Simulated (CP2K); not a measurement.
# C2H6CuN (Cu(C2H4)(NH2)): IPEA1-xTB

What is the energy difference between two shapes of C2H6CuN (Cu(C2H4)(NH2)) at IPEA1-xTB? 

The results are computed with CP2K 2026.2.

3 further runs of the same task are left out: 3 set aside as unsound or not needed.

## (1) The system as given

The species is C2H6CuN (10 atoms), meant as a singlet with charge 0. SMILES: `[NH2][Cu]1<-[CH2]=[CH2]->1`. The shape comes from GFN2-xTB, which is rough for such elements, and wasn't checked as a minimum. This is one conformer, not always the lowest.

Bond lengths: Cu1–C2 1.955 Å, Cu1–C3 1.954 Å, C2–C3 1.390 Å, Cu1–N8 1.737 Å, C2–H4 1.082 Å, C2–H5 1.082 Å, C3–H6 1.082 Å, C3–H7 1.082 Å, N8–H9 1.008 Å, N8–H10 1.008 Å. Some angles: Cu1–C2–C3 69.2°, C2–Cu1–C3 41.6°, C2–Cu1–N8 160.8°, C3–Cu1–N8 157.6°, Cu1–C3–C2 69.2°, Cu1–C2–H4 111.1°, Cu1–C2–H5 111.0°, C3–C2–H4 120.1°, C3–C2–H5 120.0°, Cu1–C3–H6 110.8°.

## (2) Energy and forces at IPEA1-xTB

Input file molecule.xyz:

```xyz
10

Cu    -0.001140     0.032350    -0.540090
C     -0.050870     0.693150     1.299270
C      0.048670    -0.692760     1.274130
H      0.820310     1.295810     1.520740
H     -1.000640     1.164260     1.517110
H     -0.822390    -1.304930     1.468310
H      0.997870    -1.174010     1.471380
N      0.001240     0.014840    -2.276530
H     -0.811480    -0.068550    -2.867710
H      0.818420     0.039830    -2.866600
```

Input file mol.inp:

```
&GLOBAL
 PROJECT_NAME mol
 RUN_TYPE ENERGY_FORCE
 PRINT_LEVEL MEDIUM
&END GLOBAL

&FORCE_EVAL
 METHOD QS
 &DFT
  &QS
   METHOD XTB
   EPS_DEFAULT 1.0E-10
   &XTB
    GFN_TYPE TBLITE
    &TBLITE
     METHOD IPEA1
    &END TBLITE
    CHECK_ATOMIC_CHARGES F
   &END XTB
  &END QS
  # no periodic images
  &POISSON
   PERIODIC NONE
   POISSON_SOLVER ANALYTIC
  &END POISSON
  &SCF
   SCF_GUESS ATOMIC
   EPS_SCF 1.0E-06
   MAX_SCF 150
   ADDED_MOS 2
   &DIAGONALIZATION
    ALGORITHM STANDARD
   &END DIAGONALIZATION
   &MIXING
    METHOD DIRECT_P_MIXING
    ALPHA 0.4
   &END MIXING
  &END SCF
  # extra output
  &PRINT
   &MOMENTS
    PERIODIC F
    REFERENCE COM
    MAX_MOMENT 1
   &END MOMENTS
   &MO ON
    ENERGIES T
    OCCUPATION_NUMBERS T
    NDIGITS 6
    &EACH
     QS_SCF 0
    &END EACH
    ADD_LAST NUMERIC
   &END MO
   &HIRSHFELD OFF
   &END HIRSHFELD
  &END PRINT
 &END DFT
 &SUBSYS
  &CELL
   ABC 12 12.6 14.4
   PERIODIC NONE
  &END CELL
  &TOPOLOGY
   COORD_FILE_NAME molecule.xyz
   COORD_FILE_FORMAT XYZ
   &CENTER_COORDINATES
   &END CENTER_COORDINATES
  &END TOPOLOGY
 &END SUBSYS
 &PRINT
  &FORCES ON
  &END FORCES
 &END PRINT
&END FORCE_EVAL
```

Run with:

```console
$ OMP_NUM_THREADS=1 cp2k.psmp mol.inp > mol.out
```

Output:

```text
CP2K| version string:                                       CP2K version 2026.2
[...]
 GLOBAL| Method name                                                        CP2K
[...]
 GLOBAL| Run type                                                   ENERGY_FORCE
[...]
                             - Atoms:                                         10
[...]
                             - Spherical basis functions:                     36
[...]
 Number of electrons:                                                         30
[...]
  *** SCF run converged in    17 steps ***
[...]
  Fermi energy:                                                -0.23771975043316
[...]
 TB_DIPOLE| Moment [Debye]          0.00130741      -0.02375198       0.45111731
 TB_DIPOLE| Derivative [a.u.]       0.00000000       0.00000000       0.00000000
[...]
 ENERGY| Total FORCE_EVAL ( QS ) energy [hartree]            -16.453633650933000
 FORCES| Atomic forces [hartree/bohr]
 FORCES|   Atom     x               y               z               |f|
 FORCES|      1 -6.90234141E-05  1.15674731E-03  5.52132443E-03   5.64161786E-03
 FORCES|      2 -4.96269937E-04  5.80462330E-03  3.35167406E-03   6.72113491E-03
 FORCES|      3  5.21548134E-04 -6.07301638E-03  3.28082492E-03   6.92223609E-03
 FORCES|      4  2.09790486E-04  2.23888285E-03  7.68086654E-03   8.00326929E-03
 FORCES|      5 -4.86313669E-04  2.21863718E-03  7.65562558E-03   7.98545271E-03
 FORCES|      6 -2.15732728E-04 -2.35621356E-03  7.72391448E-03   8.07818902E-03
 FORCES|      7  4.41170310E-04 -2.28631628E-03  7.65221255E-03   7.99863928E-03
 FORCES|      8 -5.53205390E-05 -1.14363210E-03 -5.93538393E-03   6.04481076E-03
 FORCES|      9 -3.06900922E-03 -3.67691461E-05 -1.84030477E-02   1.86572327E-02
 FORCES|     10  3.21916057E-03  4.77056825E-04 -1.85280110E-02   1.88116392E-02
 FORCES| Sum    -9.19403442E-17  1.93313247E-16 -3.81639165E-17
 FORCES| Total atomic force                                       2.17438550E-16
[...]
```

Wall time 1 s (1 thread of Intel Xeon 6975P-C (Granite Rapids), shared host); peak memory 0.19 GiB.

## (3) The distorted shape

Input file molecule.xyz:

```xyz
10

Cu     0.000927     0.063757    -0.524037
C     -0.063426     0.677855     1.339259
C      0.057343    -0.674455     1.287087
H      0.789474     1.314835     1.505189
H     -1.009092     1.174454     1.504203
H     -0.824186    -1.337816     1.443044
H      1.003289    -1.133937     1.478334
N      0.033578     0.006864    -2.313241
H     -0.810213    -0.063964    -2.861145
H      0.793301     0.017216    -2.836561
```

Input file molecule.inp:

```
&GLOBAL
  PROJECT_NAME molecule
  RUN_TYPE ENERGY_FORCE
  PRINT_LEVEL MEDIUM
&END GLOBAL
&FORCE_EVAL
  METHOD QS
  &DFT
    # Quickstep
    &QS
      METHOD XTB
      EPS_DEFAULT 1.0E-10
      &XTB
        GFN_TYPE TBLITE
        &TBLITE
          METHOD IPEA1
        &END TBLITE
        CHECK_ATOMIC_CHARGES F
      &END XTB
    &END QS
    &POISSON
      PERIODIC NONE
      POISSON_SOLVER ANALYTIC
    &END POISSON
    &SCF
      SCF_GUESS ATOMIC
      EPS_SCF 1.0E-06
      MAX_SCF 150
      ADDED_MOS 2
      &DIAGONALIZATION
        ALGORITHM STANDARD
      &END DIAGONALIZATION
      &MIXING
        METHOD DIRECT_P_MIXING
        ALPHA 0.4
      &END MIXING
    &END SCF
    &PRINT
      &MOMENTS
        PERIODIC F
        REFERENCE COM
        MAX_MOMENT 1
      &END MOMENTS
      &MO ON
        ENERGIES T
        OCCUPATION_NUMBERS T
        NDIGITS 6
        &EACH
          QS_SCF 0
        &END EACH
        ADD_LAST NUMERIC
      &END MO
      &HIRSHFELD OFF
      &END HIRSHFELD
    &END PRINT
  &END DFT
  # atoms, cell and kinds
  &SUBSYS
    &CELL
      ABC 12 12.7 14.4
      PERIODIC NONE
    &END CELL
    &TOPOLOGY
      COORD_FILE_NAME molecule.xyz
      COORD_FILE_FORMAT XYZ
      &CENTER_COORDINATES
      &END CENTER_COORDINATES
    &END TOPOLOGY
  &END SUBSYS
  &PRINT
    &FORCES ON
    &END FORCES
  &END PRINT
&END FORCE_EVAL
```

Run with:

```console
$ OMP_NUM_THREADS=1 cp2k.psmp -i molecule.inp > molecule.out 2>&1
```

Output:

```text
CP2K| version string:                                       CP2K version 2026.2
[...]
 GLOBAL| Method name                                                        CP2K
[...]
 GLOBAL| Run type                                                   ENERGY_FORCE
[...]
                             - Atoms:                                         10
[...]
                             - Spherical basis functions:                     36
[...]
 Number of electrons:                                                         30
[...]
  *** SCF run converged in    18 steps ***
[...]
  Fermi energy:                                                -0.23571275055738
[...]
 TB_DIPOLE| Moment [Debye]         -0.03277409       0.01022559       0.77014139
 TB_DIPOLE| Derivative [a.u.]       0.00000000       0.00000000       0.00000000
[...]
 ENERGY| Total FORCE_EVAL ( QS ) energy [hartree]            -16.439367740672534
 FORCES| Atomic forces [hartree/bohr]
 FORCES|   Atom     x               y               z               |f|
 FORCES|      1  7.06164596E-04 -6.93101534E-04 -1.51489875E-02   1.51812674E-02
 FORCES|      2 -6.61529995E-03  3.53365143E-02 -1.59235276E-03   3.59856503E-02
 FORCES|      3 -2.49890044E-02 -4.08790731E-02  6.75897239E-03   4.83862860E-02
 FORCES|      4  5.89463228E-03  2.90369596E-03  1.15166328E-02   1.32593730E-02
 FORCES|      5 -4.09161023E-03  2.07223116E-05  9.37181167E-03   1.02260724E-02
 FORCES|      6  1.85527861E-02  1.25402744E-02  5.16355845E-03   2.29810072E-02
 FORCES|      7  1.05532639E-02 -9.42249202E-03  8.66958400E-03   1.65926617E-02
 FORCES|      8 -1.03614504E-01 -1.16863310E-05  8.97620106E-02   1.37088235E-01
 FORCES|      9 -1.29082705E-03 -1.05474044E-03 -2.04588994E-02   2.05266966E-02
 FORCES|     10  1.04894398E-01  1.25988641E-03 -9.40423303E-02   1.40884286E-01
 FORCES| Sum    -1.38777878E-17  3.17237556E-16 -9.71445147E-17
 FORCES| Total atomic force                                       3.32068241E-16
[...]
```

Run time: 1 s. Hardware: 1 thread of Intel Xeon 6975P-C (Granite Rapids), shared host; peak memory 0.19 GiB.

## (4) Results

Level: IPEA1-xTB.

| quantity | value |
| --- | --- |
| first shape: total energy | -16.45363 Eh |
| first shape: dipole moment (from atomic charges alone) | 0.45 D |
| first shape: HOMO energy | -9.69 eV |
| first shape: LUMO energy | -5.57 eV |
| first shape: HOMO–LUMO gap | 4.12 eV |
| first shape: largest force on an atom | 0.967 eV/Å |
| distorted shape: total energy | -16.43937 Eh |
| distorted shape: dipole moment (from atomic charges alone) | 0.77 D |
| distorted shape: HOMO energy | -9.62 eV |
| distorted shape: LUMO energy | -5.52 eV |
| distorted shape: HOMO–LUMO gap | 4.10 eV |
| distorted shape: largest force on an atom | 7.245 eV/Å |
| energy change with the atoms displaced | 0.388 eV |

What this shows: With the atoms displaced the energy rises by 0.39 eV (9.0 kcal/mol). The first shape isn't relaxed at this level, so the change isn't measured from a minimum. The largest force (first shape) is 0.97 eV/Å: the shape isn't a stationary point for this species at this level. The dipole (first shape) comes from point charges on the atoms alone, without atomic dipoles, so it is partial. The dipole (distorted shape) comes from point charges on the atoms alone, without atomic dipoles, so it is partial.
